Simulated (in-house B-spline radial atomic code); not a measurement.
# Og¹⁰⁶⁺: excited configurations

How much energy does it take to promote electrons of Og¹⁰⁶⁺ to other shells? Each configuration is solved by itself and compared with the reference.

Program: in-house B-spline radial atomic code version 1. Level of theory: Dirac-Hartree-Fock, average of configuration, Fermi nucleus, basis-set limit. These are calculated values, not measurements, unless marked.

**1. The atom as given**

| Item | Value |
| --- | --- |
| element | oganesson (Z = 118) |
| charge | +106 |
| electrons | 12 |
| configuration | [Ne] 3s2 |
| Hamiltonian | Dirac-Coulomb |
| nucleus | Fermi, rms radius 6.135 fm |

Outer shells as boxes (Hund's rule):

[Ne] 3s2
```
[Ne] core
3s [↑↓]
```

The configuration is taken from the isoelectronic series, and need not be the lowest at this charge.

Input settings:

```ini
Z = 118
electrons = 12.0
configuration = [Ne] 3s2
hamiltonian = dirac
method = hf
spin_polarised = False
nucleus = fermi
rms_radius = 6.1351936736526005
mass_number = 295
atomic_mass = 295.216178
speed_of_light = 137.035999084
```

The reference is known from an earlier run: -35651.876279 hartree in all. Up to eight levels, counted from the top:

| orbital | occupation | energy (eV) | <r> (bohr) |
| --- | --- | --- | --- |
| 1s1/2 | 2 | -235789.5 | 0.008813 |
| 2s1/2 | 2 | -59084.9 | 0.03575 |
| 2p1/2 | 2 | -58245.2 | 0.02714 |
| 2p3/2 | 4 | -43106.0 | 0.04121 |
| 3s1/2 | 2 | -23414.8 | 0.09147 |

**2. Run with [He] 2s2 2p5 3s2 7s1**

Changes to the settings of step 1:

```diff
@@ -2,3 +2,3 @@
 electrons = 12.0
-configuration = [Ne] 3s2
+configuration = [He] 2s2 2p5 3s2 7s1
 hamiltonian = dirac
```

The program writes no log. Results of the run, from its result record (rounded, main fields):

```text
{
  "status": "converged",
  "iterations": 7,
  "energy [hartree]": {"total": -34017.0875953, "kinetic": 59103.6444084, "nuclear": -94526.3161542, "coulomb": 1666.82328693, "exact_exchange": -261.239136444},
  "breit [hartree]": {"gaunt": 71.26778, "retardation": -5.279875, "frequency_dependence": -1.967374},
  "qed [hartree]": {"uehling": -45.28608, "wichmann_kroll": 2.905317},
  "recoil [hartree]": 0.04094207,
  "orbitals [hartree, bohr; first row names the columns]": [
    ["name", "occ", "eps", "<r>"],
    ["1s1/2", 2.0, -8697.9369, 0.0088082],
    ["2s1/2", 2.0, -2191.7395, 0.035637],
    ["2p1/2", 1.6667, -2164.5758, 0.027036],
    ["2p3/2", 3.3333, -1604.3869, 0.041012],
    ["3s1/2", 2.0, -871.01459, 0.09095],
    ["7s1/2", 1.0, -134.53901, 0.5945]
  ],
  "sum_r [bohr^k]": {"-1": 802.6004, "1": 1.047052, "2": 0.4267037},
  "energy_minus_base [hartree]": 1634.78868
}
```

Run time: 0.15 s. Hardware: 1 thread, shared host.

energy_minus_base is the energy less that of the reference run.

**3. Run with [He] 2s2 2p5 3s2 5f1**

Changes to the settings of step 2:

```diff
@@ -2,3 +2,3 @@
 electrons = 12.0
-configuration = [He] 2s2 2p5 3s2 7s1
+configuration = [He] 2s2 2p5 3s2 5f1
 hamiltonian = dirac
```

From the record:

```text
{
  "status": "converged",
  "iterations": 7,
  "energy [hartree]": {"total": -34116.0505608, "kinetic": 59163.7294445, "nuclear": -94707.8317031, "coulomb": 1689.15474564, "exact_exchange": -261.103047907},
  "breit [hartree]": {"gaunt": 71.18712, "retardation": -5.268408, "frequency_dependence": -1.968059},
  "qed [hartree]": {"uehling": -45.22366, "wichmann_kroll": 2.901771},
  "recoil [hartree]": 0.04112988,
  "orbitals [hartree, bohr; first row names the columns]": [
    ["name", "occ", "eps", "<r>"],
    ["1s1/2", 2.0, -8696.0238, 0.0088082],
    ["2s1/2", 2.0, -2189.6403, 0.035637],
    ["2p1/2", 1.6667, -2162.5374, 0.027034],
    ["2p3/2", 3.3333, -1602.2919, 0.041011],
    ["3s1/2", 2.0, -868.98332, 0.090971],
    ["5f5/2", 0.42857, -234.95224, 0.28371],
    ["5f7/2", 0.57143, -232.41453, 0.28785]
  ],
  "sum_r [bohr^k]": {"-1": 804.1363, "1": 0.7386681, "2": 0.124286},
  "energy_minus_base [hartree]": 1535.82572
}
```

Run time: 0.21 s. Hardware: 1 thread, shared host.

**4. [He] 2s2 2p5 3s2 6p1**

Changes to the settings of step 3:

```diff
@@ -2,3 +2,3 @@
 electrons = 12.0
-configuration = [He] 2s2 2p5 3s2 5f1
+configuration = [He] 2s2 2p5 3s2 6p1
 hamiltonian = dirac
```

From the record:

```text
{
  "status": "converged",
  "iterations": 7,
  "energy [hartree]": {"total": -34056.9378527, "kinetic": 59133.0471104, "nuclear": -94604.1325082, "coulomb": 1675.37187271, "exact_exchange": -261.224327626},
  "breit [hartree]": {"gaunt": 71.35651, "retardation": -5.2958, "frequency_dependence": -1.981699},
  "qed [hartree]": {"uehling": -45.23789, "wichmann_kroll": 2.902913},
  "recoil [hartree]": 0.04085542,
  "orbitals [hartree, bohr; first row names the columns]": [
    ["name", "occ", "eps", "<r>"],
    ["1s1/2", 2.0, -8697.046, 0.0088083],
    ["2s1/2", 2.0, -2190.9401, 0.035639],
    ["2p1/2", 1.6667, -2163.7837, 0.027036],
    ["2p3/2", 3.3333, -1603.6322, 0.041013],
    ["3s1/2", 2.0, -870.34102, 0.09096],
    ["6p1/2", 0.33333, -186.00931, 0.42011],
    ["6p3/2", 0.66667, -168.57939, 0.46485]
  ],
  "sum_r [bohr^k]": {"-1": 803.2578, "1": 0.9025225, "2": 0.2595799},
  "energy_minus_base [hartree]": 1594.93843
}
```

It took 0.16 s on 1 thread, shared host.

**5. Run with [Ne] 3s1 4d1**

Changes to the settings of step 4:

```diff
@@ -2,3 +2,3 @@
 electrons = 12.0
-configuration = [He] 2s2 2p5 3s2 6p1
+configuration = [Ne] 3s1 4d1
 hamiltonian = dirac
```

From the record:

```text
{
  "status": "converged",
  "iterations": 7,
  "energy [hartree]": {"total": -35165.3653755, "kinetic": 60412.5006169, "nuclear": -97152.9177868, "coulomb": 1858.15693862, "exact_exchange": -283.105144317},
  "breit [hartree]": {"gaunt": 76.70546, "retardation": -5.837489, "frequency_dependence": -2.401136},
  "qed [hartree]": {"uehling": -44.61856, "wichmann_kroll": 2.877035},
  "recoil [hartree]": 0.03875627,
  "orbitals [hartree, bohr; first row names the columns]": [
    ["name", "occ", "eps", "<r>"],
    ["1s1/2", 2.0, -8673.4236, 0.0088126],
    ["2s1/2", 2.0, -2176.6278, 0.03575],
    ["2p1/2", 2.0, -2146.8993, 0.027118],
    ["2p3/2", 4.0, -1589.5341, 0.041175],
    ["3s1/2", 1.0, -864.32372, 0.091276],
    ["4d3/2", 0.4, -380.72713, 0.18084],
    ["4d5/2", 0.6, -369.43581, 0.18781]
  ],
  "sum_r [bohr^k]": {"-1": 824.8294, "1": 0.5843568, "2": 0.06277946},
  "energy_minus_base [hartree]": 486.510904
}
```

Wall time 0.21 s (1 thread, shared host).

Radial density 4πr²n(r) and radial functions P(r) = rR(r):

| r (bohr) | 4πr²n | 3s1/2 | 4d5/2 |
| --- | --- | --- | --- |
| 0.000825 | 85.06 | 1.2201 | 0.0001 |
| 0.00117 | 115.0 | 1.3803 | 0.0003 |
| 0.00167 | 149.7 | 1.5112 | 0.0007 |
| 0.00237 | 183.8 | 1.5693 | 0.0019 |
| 0.00337 | 210.3 | 1.4987 | 0.0050 |
| 0.00478 | 219.0 | 1.2249 | 0.0130 |
| 0.00680 | 204.2 | 0.6665 | 0.0332 |
| 0.00967 | 175.0 | -0.1995 | 0.0816 |
| 0.0137 | 159.3 | -1.2365 | 0.1896 |
| 0.0195 | 177.5 | -2.0775 | 0.4158 |
| 0.0278 | 198.2 | -2.0368 | 0.8249 |
| 0.0395 | 160.4 | -0.5720 | 1.3910 |
| 0.0561 | 81.27 | 1.8892 | 1.8137 |
| 0.0797 | 30.74 | 3.5849 | 1.3836 |
| 0.113 | 10.78 | 3.0305 | -0.3838 |
| 0.161 | 7.444 | 1.2314 | -2.3629 |
| 0.229 | 5.249 | 0.2036 | -2.3163 |
| 0.325 | 0.6487 | 0.0102 | -0.8414 |
| 0.462 | 0.007411 | 0.0001 | -0.0925 |
| 0.657 | 3.316e-06 | 0.0000 | -0.0020 |

On the record's full grid the radial density has clear maxima near r = 0.0048, 0.028 bohr.

X-ray form factor of the spherical density:

| sinθ/λ (1/Å) | f (electrons) |
| --- | --- |
| 0 | 12.000 |
| 0.1 | 11.995 |
| 0.2 | 11.982 |
| 0.3 | 11.959 |
| 0.4 | 11.927 |
| 0.6 | 11.838 |
| 0.8 | 11.720 |
| 1 | 11.575 |
| 1.4 | 11.227 |
| 1.8 | 10.837 |
| 2.5 | 10.152 |
| 4 | 8.889 |
| 6 | 7.310 |

**6. [Ne] 3s1 7s1**

Changes to the settings of step 5:

```diff
@@ -2,3 +2,3 @@
 electrons = 12.0
-configuration = [Ne] 3s1 4d1
+configuration = [Ne] 3s1 7s1
 hamiltonian = dirac
```

From the record:

```text
{
  "status": "converged",
  "iterations": 12,
  "energy [hartree]": {"total": -34925.7779753, "kinetic": 60194.1752972, "nuclear": -96645.0794884, "coulomb": 1807.63783775, "exact_exchange": -282.51162181},
  "breit [hartree]": {"gaunt": 76.50964, "retardation": -5.78179, "frequency_dependence": -2.395154},
  "qed [hartree]": {"uehling": -44.68393, "wichmann_kroll": 2.880756},
  "recoil [hartree]": 0.03860851,
  "orbitals [hartree, bohr; first row names the columns]": [
    ["name", "occ", "eps", "<r>"],
    ["1s1/2", 2.0, -8678.1181, 0.0088127],
    ["2s1/2", 2.0, -2181.253, 0.035745],
    ["2p1/2", 2.0, -2151.5559, 0.027115],
    ["2p3/2", 4.0, -1594.0619, 0.041164],
    ["3s1/2", 1.0, -866.68709, 0.091795],
    ["7s1/2", 1.0, -135.8631, 0.59467]
  ],
  "sum_r [bohr^k]": {"-1": 820.5283, "1": 0.9944642, "2": 0.4199336},
  "energy_minus_base [hartree]": 726.098304
}
```

Wall time 0.23 s (1 thread, shared host).

**7. All configurations in order**

| net move | configuration | energy above the reference (eV) | largest <r> (bohr) |
| --- | --- | --- | --- |
| 3s → 4d | [Ne] 3s1 4d1 | 13238.6 | 0.188 |
| 3s → 7s | [Ne] 3s1 7s1 | 19758.1 | 0.595 |
| 2p → 5f | [He] 2s2 2p5 3s2 5f1 | 41791.9 | 0.288 |
| 2p → 6p | [He] 2s2 2p5 3s2 6p1 | 43400.5 | 0.465 |
| 2p → 7s | [He] 2s2 2p5 3s2 7s1 | 44484.9 | 0.594 |

Quantum defects of the promoted electron, δ = n − ζ/√(−2ε) with ζ = 107 and ε its orbital energy in hartree:

| promotion | δ |
| --- | --- |
| 3s → 4d | 0.087 |
| 3s → 7s | 0.509 |
| 2p → 5f | 0.049 |
| 2p → 6p | 0.271 |
| 2p → 7s | 0.477 |

What this shows: At the bottom stands 3s → 4d (13238.6 eV), at the top 2p → 7s (44484.9 eV). Koopmans' estimate of the ionisation threshold is 23414.8 eV; 3 configurations exceed it by over 2 % and could autoionise. Of those tabulated, the defect is largest for 7s (0.51) and least for 5f (0.05); at this charge much of the defect is relativistic. Two partly filled shells share a symmetry and can mix in the average, which may lower the energy, for: 3s → 7s; 2p → 6p. These are averages over configurations, without correlation, not spectroscopic levels.
